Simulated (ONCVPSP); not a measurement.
**Pseudopotential generation for Sn: ONCV, LDA (Perdew-Zunger)**

Do these settings give a usable potential? It is generated, then checked for transferability, scattering, ghosts and hardness.

The numbers are computed with ONCVPSP 4.0.1 (LDA (Perdew-Zunger), scalar-relativistic, spin-unpolarised reference atom).

## Step 1: The atom and the settings

Typed settings, in words:

| Item | Value |
| --- | --- |
| element | tin (Sn, Z = 50) |
| type | optimised norm-conserving Vanderbilt (ONCV) |
| frozen core | [Kr] |
| valence charge | 14 |
| reference configuration | 4d10 5s1.75 5p2.25 |
| partial waves | 5s: rc 1.65 bohr, ncon 4, nbas 8, qcut 3.9 1/bohr, 1 projector; 5p: rc 2.15 bohr, ncon 4, nbas 7, qcut 3.7 1/bohr, 3 projectors, debl 2.5 Ha; 4d: rc 1.10 bohr, ncon 4, nbas 7, qcut 9.5 1/bohr, 1 projector; f scattering state at 0.39 Ha: rc 1.65 bohr, ncon 4, nbas 8, qcut 5.9 1/bohr, 2 projectors, debl 1.8 Ha |
| local potential | polynomial inside 1.10 bohr (lpopt 1, dvloc0 4 Ha) |
| core correction | not asked for |

## Step 2: The generation run

Contents of Sn.dat:

```
# ATOM AND REFERENCE CONFIGURATION
# atsym  z   nc   nv     iexc    psfile
  Sn 50.00    8    3        3      upf
#
#   n    l    f
    1    0    2.00
    2    0    2.00
    2    1    6.00
    3    0    2.00
    3    1    6.00
    3    2   10.00
    4    0    2.00
    4    1    6.00
    4    2   10.00
    5    0    1.75
    5    1    2.25
#
# PSEUDOPOTENTIAL AND OPTIMIZATION
# lmax
    3
#
#   l,   rc,      ep,       ncon, nbas, qcut
    0    1.65    0.00    4    8    3.90
    1    2.15    0.00    4    7    3.70
    2    1.10    0.00    4    7    9.50
    3    1.65    0.39    4    8    5.90
#
# LOCAL POTENTIAL
# lloc, lpopt,  rc(5),   dvloc0
    4    1    1.10    4.00
#
# VANDERBILT-KLEINMAN-BYLANDER PROJECTORs
# l, nproj, debl
    0    1    1.20
    1    3    2.50
    2    1    2.70
    3    2    1.80
#
# MODEL CORE CHARGE
# icmod, fcfact, rcfact
    0    0.00    0.00
#
# LOG DERIVATIVE ANALYSIS
# epsh1, epsh2, depsh
   -2.00    5.00    0.02
#
# OUTPUT GRID
# rlmax, drl
    6.00    0.01
#
# TEST CONFIGURATIONS
# ncnf
    4
# nvcnf
#   n    l    f
    3
    4    2   10.00
    5    0    2.00
    5    1    2.00
#
    3
    4    2   10.00
    5    0    2.00
    5    1    1.00
#
    3
    4    2   10.00
    5    0    2.00
    5    1    0.00
#
    3
    4    2   10.00
    5    0    1.00
    5    1    0.00
#
```

Command:

```bash
oncvpsp.x < Sn.dat > Sn.out
```

The output, Sn.out (without the consistency checks and plot data):

```text
ONCVPSP  (Optimized Norm-Conservinng Vanderbilt PSeudopotential)
scalar-relativistic version 4.0.1

#   n    l    f        energy (Ha)
    1    0    2.00    -1.0650161E+03
    2    0    2.00    -1.6082519E+02
    2    1    6.00    -1.4446268E+02
    3    0    2.00    -3.1027130E+01
    3    1    6.00    -2.5679719E+01
    3    2   10.00    -1.7422439E+01
    4    0    2.00    -4.9260585E+00
    4    1    6.00    -3.3055292E+00
    4    2   10.00    -9.6556057E-01
    5    0    1.75    -4.0579305E-01
    5    1    2.25    -1.4819662E-01

Reference configufation results
  iterations    25
  all-electron total energy (Ha)   -6.17180211D+03

Begin loop to  construct optimized pseudo wave functions
and semi-local pseudopoentials for all angular momenta

Calculating optimized projector #   1

 for l=   0

    Fraction of norm inside rc  0.183773
    Optimizing pswf for qcut=   3.89 a_B^-1,  ecut=   7.58 Ha
    Residual kinetic energy error=  2.46D-03 Ha

    Energy error per electron        Cutoff
         Ha          eV             Ha
         0.01000     0.27211        4.13
         0.00100     0.02721       34.85
         0.00010     0.00272       63.71
         0.00001     0.00027       88.49

   Wellstate for l =  1  n =  7
     eigenvalue =   2.3518
     asymptotic potential =   2.8518
     half-point radius =  4.0573

   Wellstate for l =  1  n =  8
     eigenvalue =   4.8518
     asymptotic potential =   5.3518
     half-point radius =  3.7783

Calculating optimized projector #   1

 for l=   1

    Fraction of norm inside rc  0.203791
    Optimizing pswf for qcut=   3.69 a_B^-1,  ecut=   6.81 Ha
    Residual kinetic energy error=  1.90D-04 Ha

    Energy error per electron        Cutoff
         Ha          eV             Ha
         0.01000     0.27211        1.62
         0.00100     0.02721        5.30
         0.00010     0.00272        7.66
         0.00001     0.00027       19.34

Calculating optimized projector #   2

 for l=   1

    Fraction of norm inside rc  0.133018
    Optimizing pswf for qcut=   3.69 a_B^-1,  ecut=   6.81 Ha
    Residual kinetic energy error=  9.53D-03 Ha

    Energy error per electron        Cutoff
         Ha          eV             Ha
         0.01000     0.27211        6.97
         0.00100     0.02721       32.95
         0.00010     0.00272       43.67
         0.00001     0.00027       57.16

Calculating optimized projector #   3

 for l=   1

    Fraction of norm inside rc  0.119072
    Optimizing pswf for qcut=   3.69 a_B^-1,  ecut=   6.81 Ha
    Residual kinetic energy error=  1.60D-01 Ha

    Energy error per electron        Cutoff
         Ha          eV             Ha
         0.01000     0.27211       29.38
         0.00100     0.02721       54.00
         0.00010     0.00272       61.31
         0.00001     0.00027       77.25

Calculating optimized projector #   1

 for l=   2

    Fraction of norm inside rc  0.568593
    Optimizing pswf for qcut=   9.49 a_B^-1,  ecut=  45.05 Ha
    Residual kinetic energy error=  6.47D-04 Ha

    Energy error per electron        Cutoff
         Ha          eV             Ha
         0.01000     0.27211       34.57
         0.00100     0.02721       43.36
         0.00010     0.00272      102.06
         0.00001     0.00027      140.14

   Wellstate for l =  3  n =  4
     eigenvalue =   0.3900
     asymptotic potential =   0.8900
     half-point radius =  7.0532

   Wellstate for l =  3  n =  5
     eigenvalue =   2.1900
     asymptotic potential =   2.6900
     half-point radius =  2.9680

Calculating optimized projector #   1

 for l=   3

    Fraction of norm inside rc  0.014033
    Optimizing pswf for qcut=   5.89 a_B^-1,  ecut=  17.34 Ha
    Residual kinetic energy error=  7.89D-04 Ha

    Energy error per electron        Cutoff
         Ha          eV             Ha
         0.01000     0.27211        8.33
         0.00100     0.02721       16.52
         0.00010     0.00272       60.56
         0.00001     0.00027       96.35

Calculating optimized projector #   2

 for l=   3

    Fraction of norm inside rc  0.368001
    Optimizing pswf for qcut=   5.89 a_B^-1,  ecut=  17.34 Ha
    Residual kinetic energy error=  2.47D-01 Ha

    Energy error per electron        Cutoff
         Ha          eV             Ha
         0.01000     0.27211       36.72
         0.00100     0.02721       69.04
         0.00010     0.00272      104.98
         0.00001     0.00027      116.01

Construct Vanderbilt / Kleinmman-Bylander projectors

B matrix Hermiticity error, ll=   1
   1   2   -1.2605E-04
   1   3    1.9609E-04
   2   3    1.6259E-04

  Orthonormal projector coefficients  4.1699E+01  5.8371E+00  7.8754E-01

B matrix Hermiticity error, ll=   3
   1   2    3.1637E-05

  Orthonormal projector coefficients -1.1994E+01 -3.8221E+00

Pseudoatom total energy  -67.800104

Diagnostic tests using Vanderbilt-Kleinman-Bylander pseudopotentials
  1 or more projectors used as specified by nproj input data

   l    rcore       rmatch      e in        delta e   norm test  slope test

   0   1.6570792   1.7073917  -0.4057931   0.0000010   1.0000047   0.9999944

   1   2.1560281   2.2214898  -0.1481966   0.0000006   1.0000239   1.0000160
   1   2.1560281   2.2214898   2.3518034   0.0000032   1.0002475   1.0002475
   1   2.1560281   2.2214898   4.8518034   0.0001264   1.0003950   1.0003950

   2   1.1032669   1.1367644  -0.9655606  -0.0000062   1.0000022   1.0000286

   3   1.6570792   1.7073917   0.3900000   0.0000192   1.0000643   1.0000643
   3   1.6570792   1.7073917   2.1900000   0.0000010   1.0002517   1.0002517

 Testing for bound ghosts
   n   l    E NL Schr. Eq   E Basis Diag.   E Cutoff

       0                       -3.462655     67.51  WARNING - GHOST(-)
   1   0       -0.405792       -0.391153     67.51

   2   1       -0.148196       -0.136057     64.60

   3   2       -0.965567       -0.960255    150.97

 Testing for highly-localized positive-energy ghosts
       l    <radius>/rc     E Basis Diag.   E Cutoff

       1        0.399101        5.541236     64.60  WARNING - GHOST(+)

       1        0.339068       35.058869     64.60  WARNING - GHOST(+)

       1        0.742587       72.481608     64.60  WARNING - GHOST(+)

Test configuration 0

   n   l     f        eae           eps        diff
   1   0  2.0000-1065.01612055
   2   0  2.0000 -160.82518768
   2   1  6.0000 -144.46268284
   3   0  2.0000  -31.02712980
   3   1  6.0000  -25.67971855
   3   2 10.0000  -17.42243888
   4   0  2.0000   -4.92605852
   4   1  6.0000   -3.30552923
   4   2 10.0000   -0.96556057   -0.96556673   -6.15D-06
   5   0  1.7500   -0.40579305   -0.40579202    1.04D-06
   5   1  2.2500   -0.14819662   -0.14819599    6.26D-07

    Total energies and differences
      AE_ref= -6.17180211D+03  AE_tst= -6.17180211D+03  dif=  0.00D+00
      PS_ref= -6.78001036D+01  PS_tst= -6.78001036D+01  dif= -5.68D-14
      PSP excitation error=  5.68D-14

Test configuration 1

   n   l     f        eae           eps        diff
   1   0  2.0000-1065.00154682
   2   0  2.0000 -160.81088965
   2   1  6.0000 -144.44841026
   3   0  2.0000  -31.01265476
   3   1  6.0000  -25.66525251
   3   2 10.0000  -17.40800043
   4   0  2.0000   -4.91160050
   4   1  6.0000   -3.29112840
   4   2 10.0000   -0.95169812   -0.95161375    8.44D-05
   5   0  2.0000   -0.39742356   -0.39742859   -5.02D-06
   5   1  2.0000   -0.14234293   -0.14235724   -1.43D-05

    Total energies and differences
      AE_ref= -6.17180211D+03  AE_tst= -6.17186619D+03  dif= -6.41D-02
      PS_ref= -6.78001036D+01  PS_tst= -6.78641867D+01  dif= -6.41D-02
      PSP excitation error=  2.60D-06

Test configuration 2

   n   l     f        eae           eps        diff
   1   0  2.0000-1065.30012263
   2   0  2.0000 -161.10787197
   2   1  6.0000 -144.74559262
   3   0  2.0000  -31.30932327
   3   1  6.0000  -25.96193751
   3   2 10.0000  -17.70462335
   4   0  2.0000   -5.20780284
   4   1  6.0000   -3.58728267
   4   2 10.0000   -1.24677023   -1.24508124    1.69D-03
   5   0  2.0000   -0.66743984   -0.66733442    1.05D-04
   5   1  1.0000   -0.38680311   -0.38679636    6.75D-06

    Total energies and differences
      AE_ref= -6.17180211D+03  AE_tst= -6.17160534D+03  dif=  1.97D-01
      PS_ref= -6.78001036D+01  PS_tst= -6.76032630D+01  dif=  1.97D-01
      PSP excitation error= -6.78D-05

Test configuration 3

   n   l     f        eae           eps        diff
   1   0  2.0000-1065.65591334
   2   0  2.0000 -161.46037615
   2   1  6.0000 -145.09848910
   3   0  2.0000  -31.66106627
   3   1  6.0000  -26.31371056
   3   2 10.0000  -18.05628971
   4   0  2.0000   -5.55807645
   4   1  6.0000   -3.93732744
   4   2 10.0000   -1.59437832   -1.58970965    4.67D-03
   5   0  2.0000   -0.97511442   -0.97471329    4.01D-04

    Total energies and differences
      AE_ref= -6.17180211D+03  AE_tst= -6.17108114D+03  dif=  7.21D-01
      PS_ref= -6.78001036D+01  PS_tst= -6.70790028D+01  dif=  7.21D-01
      PSP excitation error= -1.32D-04

Test configuration 4

psatom: WARNING lschvkbb convergence error n,l,iter=   1   0  52
ea(ii),et,emin,emax -1.298936E+00 -1.320787E+00 -1.320787E+00 -1.320787E+00
run_config: WARNING for fully non-local PS atom, stg. 1
 WARNING no output for configuration 5
```

Run time: 4.6 s. Hardware: 1 thread, shared host.

All-electron and pseudo partial waves u(r) = r·R(r), from the program's wave files:

```tsv
r (bohr)	4d AE	4d PS	5p AE	5p PS
0.108	-0.3339	0.0110	-0.0489	0.0014
0.215	-0.5396	0.0782	0.1543	0.0058
0.322	-0.2683	0.2261	0.1089	0.0135
0.430	0.1739	0.4415	-0.0563	0.0250
0.538	0.5663	0.6771	-0.1951	0.0408
0.645	0.8328	0.8736	-0.2581	0.0611
0.752	0.9781	0.9938	-0.2507	0.0861
0.860	1.0301	1.0350	-0.1936	0.1161
0.968	1.0176	1.0182	-0.1081	0.1508
1.075	0.9667	0.9667	-0.0115	0.1896
1.182	0.8950	0.8949	0.0864	0.2321
1.290	0.8133	0.8133	0.1800	0.2780
1.398	0.7297	0.7297	0.2650	0.3258
1.505	0.6494	0.6494	0.3390	0.3735
1.612	0.5741	0.5742	0.4025	0.4198
1.720	0.5044	0.5044	0.4563	0.4636
1.828	0.4414	0.4414	0.5003	0.5026
1.935	0.3856	0.3856	0.5351	0.5356
2.042	0.3361	0.3361	0.5620	0.5621
2.150	0.2920	0.2920	0.5822	0.5822
2.258	0.2533	0.2533	0.5962	0.5962
2.365	0.2197	0.2197	0.6047	0.6047
2.472	0.1904	0.1905	0.6086	0.6086
2.580	0.1647	0.1647	0.6086	0.6086
2.688	0.1424	0.1424	0.6052	0.6052
2.795	0.1231	0.1231	0.5990	0.5990
```

## Step 3: The configuration tests of the same run

1 test gave no usable energy difference (4d10 5s1 5p0).

The tests as a table, with energies relative to 4d10 5s1.75 5p2.25.

```csv
valence configuration,charge,ΔE all-electron (eV),error AE − PS (meV)
4d10 5s2 5p2,0,-1.744,+0.1
4d10 5s2 5p1,+1,5.354,-1.8
4d10 5s2 5p0,+2,19.619,-3.6
```

## Step 4: Does it scatter like the atom?

Taken from the files of the generation run. The phase is arctan(r·R′/R) of the radial function R, unwrapped, with energies in Ha. A pole is an energy at which the radial function vanishes at the test radius. The pseudo phase is shifted by a multiple of π to meet the all-electron one at the reference energy. Levels narrower than the energy grid can be missing from the poles. The last column is the largest difference on the grid between −0.5 and +0.5 Ha.

| channel | radius (bohr) | reference (Ha) | poles AE | poles PS | window around the reference with phases within 0.05 rad (Ha) | largest difference near zero (rad) |
| --- | --- | --- | --- | --- | --- | --- |
| s | 1.68 | -0.41 | 4.14 | 2.69 | below 1.5 | 0.020 |
| p | 2.18 | -0.15 | 1.95 | 1.95 | the whole range | 0.001 |
| d | 1.12 | -0.97 | 2.60 | 2.64 | the whole range | 0.001 |
| f | 1.68 | 0.39 | 2.50 | 2.50 | below 4.4 | 0.000 |

Phases (rad) along the scan:

```tsv
E (Ha)	s AE	s PS	p AE	p PS
-1.98	1.052	1.035	1.229	1.222
-1.62	0.941	0.924	1.163	1.157
-1.26	0.772	0.758	1.057	1.053
-0.90	0.503	0.494	0.861	0.858
-0.54	0.091	0.090	0.429	0.428
-0.18	-0.392	-0.395	-0.376	-0.376
0.18	-0.774	-0.788	-0.976	-0.977
0.54	-1.017	-1.043	-1.246	-1.246
0.90	-1.170	-1.205	-1.383	-1.384
1.26	-1.272	-1.316	-1.467	-1.468
1.62	-1.344	-1.397	-1.527	-1.527
1.98	-1.397	-1.462	-1.575	-1.575
2.34	-1.440	-1.518	-1.618	-1.618
2.70	-1.474	-1.573	-1.662	-1.662
3.06	-1.502	-1.630	-1.712	-1.712
3.42	-1.528	-1.701	-1.779	-1.779
3.78	-1.550	-1.804	-1.884	-1.886
4.14	-1.571	-1.999	-2.095	-2.099
4.50	-1.591	-2.513	-2.683	-2.689
4.86	-1.610	-3.608	-3.759	-3.758
```

## Step 5: Plane-wave cutoff and ghosts

Read off the output, the cutoffs (Ha) at which the residual kinetic energy of the hardest occupied pseudo-wave falls to 1 and 0.1 mHa per electron: 43 Ha and 102 Ha.

The program's own ghost test: GHOST(-) flagged for s at -94.2 eV; GHOST(+) flagged for p at 150.8 eV, p at 954.0 eV, p at 1972.3 eV.

Cutoff (Ha) at which the first wave of each channel reaches a given error (Ha per electron):

```tsv
error	s	p	d	f
1.0e-02	4.1	1.6	34.6	8.3
3.2e-03	5.8	4.0	39.0	12.8
1.0e-03	34.8	5.3	43.4	16.5
3.2e-04	57.5	6.5	49.6	25.1
1.0e-04	63.7	7.7	102.1	60.6
3.2e-05	70.1	12.2	128.3	88.8
1.0e-05	88.5	19.3	140.1	96.4
```

## Step 6: Results

| quantity | value |
| --- | --- |
| cutoffs for 1 and 0.1 mHa per electron, occupied waves | 43 Ha and 102 Ha |
| bound ghosts | s at -94.22 eV |
| GHOST(+) flags | p at 151 eV, p at 954 eV (1 near or above the test basis's cutoff) |
| largest test error (AE − PS) | -3.6 meV, for 4d10 5s2 5p0 (1 test unsolved) |
| largest phase difference near zero energy, channels read | 0.020 rad |

It has a bound ghost (s), a state that the atom doesn't have, and that rules the file out. By total energies transferability is very good where solved: the largest error is 3.6 meV on 19.6 eV, for 4d10 5s2 5p0. Atomic tests can pass in spite of a ghost, since they solve only for the levels asked. Of the tests 1 gave no usable energy difference, which is a warning in itself. By its cutoff, 43 Ha for the looser tolerance, it is hard. The 4d wave sets it; 5s needs 35 Ha. Near zero energy the phases of the channels with partial waves agree within 0.020 rad. The program also flags highly localised states, GHOST(+) (p).
